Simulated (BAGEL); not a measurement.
# FCI/STO-3G (density fitting with qzvpp-jkfit) run of GeS (germanium sulfide)

What is the vertical electron affinity of GeS (germanium sulfide) at FCI/STO-3G (density fitting with qzvpp-jkfit)? 

The results are computed with BAGEL 1.2.2.

12 further runs of the same task are left out: 2 that didn't finish, 10 set aside as unsound or not needed.

### 1 The structure to begin with

The species is GeS (2 atoms), meant as a singlet with charge 0. As SMILES, `[S+]#[Ge-]`. The bond length is the measured one.

Bond lengths: S1–Ge2 2.012 Å.

### 2 The energy at FCI/STO-3G (density fitting with qzvpp-jkfit)

input.json

```json
{ "bagel": [

{
  "title": "molecule",
  "basis": "sto-3g",
  "df_basis": "qzvpp-jkfit",
  "angstrom": "true",
  "geometry": [
    { "atom": "S", "xyz": [    0.000000,    0.000000,    0.000000 ] },
    { "atom": "Ge", "xyz": [    0.000000,    0.000000,    2.012086 ] }
  ]
},
{
  "title": "hf"
},
{
  "title": "fci",
  "nstate": 1,
  "ncore": 14
}

]}
```

The run is started by

```sh
BAGEL_NUM_THREADS=1 BAGEL input.json > input.out
```

Log:

```text
* using 1 threads per process

  ===============================================================
  ===============================================================

  *** Geometry ***

  { "atom" : "S", "xyz" : [      0.000000,      0.000000,      0.000000 ] },
  { "atom" : "Ge", "xyz" : [      0.000000,      0.000000,      3.802291 ] },

  Number of auxiliary basis functions:      394

  Since a DF basis is specified, we compute 2- and 3-index integrals:
    o Being stored without compression. Storage requirement is 0.002 GB

  Number of basis functions:       27
  Number of electrons      :       48

    * METHOD: MOLECULE                             0.15

  *** RHF ***

  === Nuclear Repulsion ===
   134.6556418876

      * DIIS with orbital gradients will be used.

  === RHF iteration (sto-3g) ===
      0      -2444.82124324          0.01569447           0.02
      1      -2444.79281009          0.02259296           0.02
      2      -2444.90766992          0.00115682           0.02
[... 7 lines of this table left out ...]
     10      -2444.90815381          0.00000000           0.02
    * SCF iteration converged.

    * Permanent dipole moment:
           (    0.000000,    -0.000000,    -0.493843) a.u.

    * METHOD: HF                                   0.33

  ---------------------------
        FCI calculation
  ---------------------------

  Performs exactly the same way as Knowles & Handy 1984 CPL

  o alpha-beta strings
      length:           572
  o size of the space
      determinant space:  81796
      spin-adapted space: 26026

  o single displacement lists (alpha)
      length:         11440
  o single displacement lists (beta)
      length:         11440

     guess   0:   closed 1111111111...        open .............

  === FCI iteration ===

      0  0     -2444.90815381     1.16e-03      0.21
      1  0     -2444.98943299     6.86e-04      0.21
      2  0     -2445.00946964     3.08e-04      0.21
[... 15 lines of this table left out ...]
     18  0 *   -2445.01565703     9.95e-11      0.19

     * ci vector, state   0, <S^2> = 0.0000
       2222222222...    -0.9330013472
       222222222.2..     0.1324759987
       22222222.2.2.     0.1324759987
       22222222baba.    -0.0886422783
       22222222abab.    -0.0886422783
       222222222ab..     0.0584709898
       222222222ba..     0.0584709898
       22222222b2.a.    -0.0584709898
       22222222a2.b.    -0.0584709898
       22222222bbaa.    -0.0583298742
       22222222aabb.    -0.0583298742
       222222.222.2.     0.0567123752
       222222.2222..     0.0567123752
       2222222.22..2     0.0519825718

    * METHOD: FCI                                  4.01

  ===============================================================
```

It took 4.8 s on 1 thread of Arm Neoverse N1, shared host; peak memory 0.18 GiB.

### 3 The doublet anion

fci.json

```json
{ "bagel" : [

{
  "title" : "molecule",
  "basis" : "sto-3g",
  "df_basis" : "qzvpp-jkfit",
  "angstrom" : true,
  "geometry" : [
    { "atom" : "S", "xyz" : [       0.000000,       0.000000,       0.000000 ] },
    { "atom" : "Ge", "xyz" : [       0.000000,       0.000000,       2.012086 ] }
  ]
},

{ "title" : "hf" },

{ "title" : "fci", "nstate" : 1, "charge" : -1, "ncore" : 14, "nspin" : 1 }

]}
```

The run is started by

```sh
BAGEL_NUM_THREADS=1 BAGEL fci.json > fci.out
```

Log:

```text
* using 1 threads per process

  ===============================================================
  ===============================================================

  *** Geometry ***

  { "atom" : "S", "xyz" : [      0.000000,      0.000000,      0.000000 ] },
  { "atom" : "Ge", "xyz" : [      0.000000,      0.000000,      3.802291 ] },

  Number of auxiliary basis functions:      394

  Since a DF basis is specified, we compute 2- and 3-index integrals:
    o Being stored without compression. Storage requirement is 0.002 GB

  Number of basis functions:       27
  Number of electrons      :       48

    * METHOD: MOLECULE                             0.15

  *** RHF ***

  === Nuclear Repulsion ===
   134.6556418876

      * DIIS with orbital gradients will be used.

  === RHF iteration (sto-3g) ===
      0      -2444.82124324          0.01569447           0.02
      1      -2444.79281009          0.02259296           0.02
      2      -2444.90766992          0.00115682           0.02
[... 7 lines of this table left out ...]
     10      -2444.90815381          0.00000000           0.02
    * SCF iteration converged.

    * Permanent dipole moment:
           (    0.000000,    -0.000000,    -0.493843) a.u.

    * METHOD: HF                                   0.34

  ---------------------------
        FCI calculation
  ---------------------------

  Performs exactly the same way as Knowles & Handy 1984 CPL

  o alpha-beta strings
      length:           364
  o size of the space
      determinant space:  22308
      spin-adapted space: 13013

  o single displacement lists (alpha)
      length:          2574
  o single displacement lists (beta)
      length:         11440

     guess   0:   closed 1111111111...        open ...........1.

  === FCI iteration ===

      0  0     -2444.70915191     1.86e-03      0.06
      1  0     -2444.76184249     1.01e-03      0.05
      2  0     -2444.77878240     3.88e-04      0.05
[... 15 lines of this table left out ...]
     18  0 *   -2444.78232166     8.21e-11      0.05

     * ci vector, state   0, <S^2> = 0.7500
       2222222222.a.    -0.9504450813
       222222222.2a.     0.1469374749
       22222222aba2.    -0.1006175249
       222222222baa.     0.0866242799
       22222222aab2.    -0.0700153147
       222222222aab.    -0.0608618239
       222222.2222a.     0.0546661825
       2222222a2baab     0.0537978214
       2222222.22.a2    -0.0520639231
       2222222b2abaa    -0.0510479491

    * METHOD: FCI                                  1.07

  ===============================================================
```

Run time: 1.7 s. Hardware: 1 thread of Arm Neoverse N1, shared host.

### 4 Summary of results

Level: FCI/STO-3G (density fitting with qzvpp-jkfit), 14 core orbitals frozen.

| quantity | value |
| --- | --- |
| singlet GeS: total energy | -2445.01566 Eh |
| doublet anion: total energy | -2444.78232 Eh |
| vertical electron affinity (to the doublet anion) | -6.349 eV |

The anion lies 6.35 eV (613 kJ/mol) above the neutral: the electron isn't bound at this level, and such a value depends on the basis. Without diffuse functions anions come out too high. In a minimal basis such a difference can be off by several eV, whatever the method.
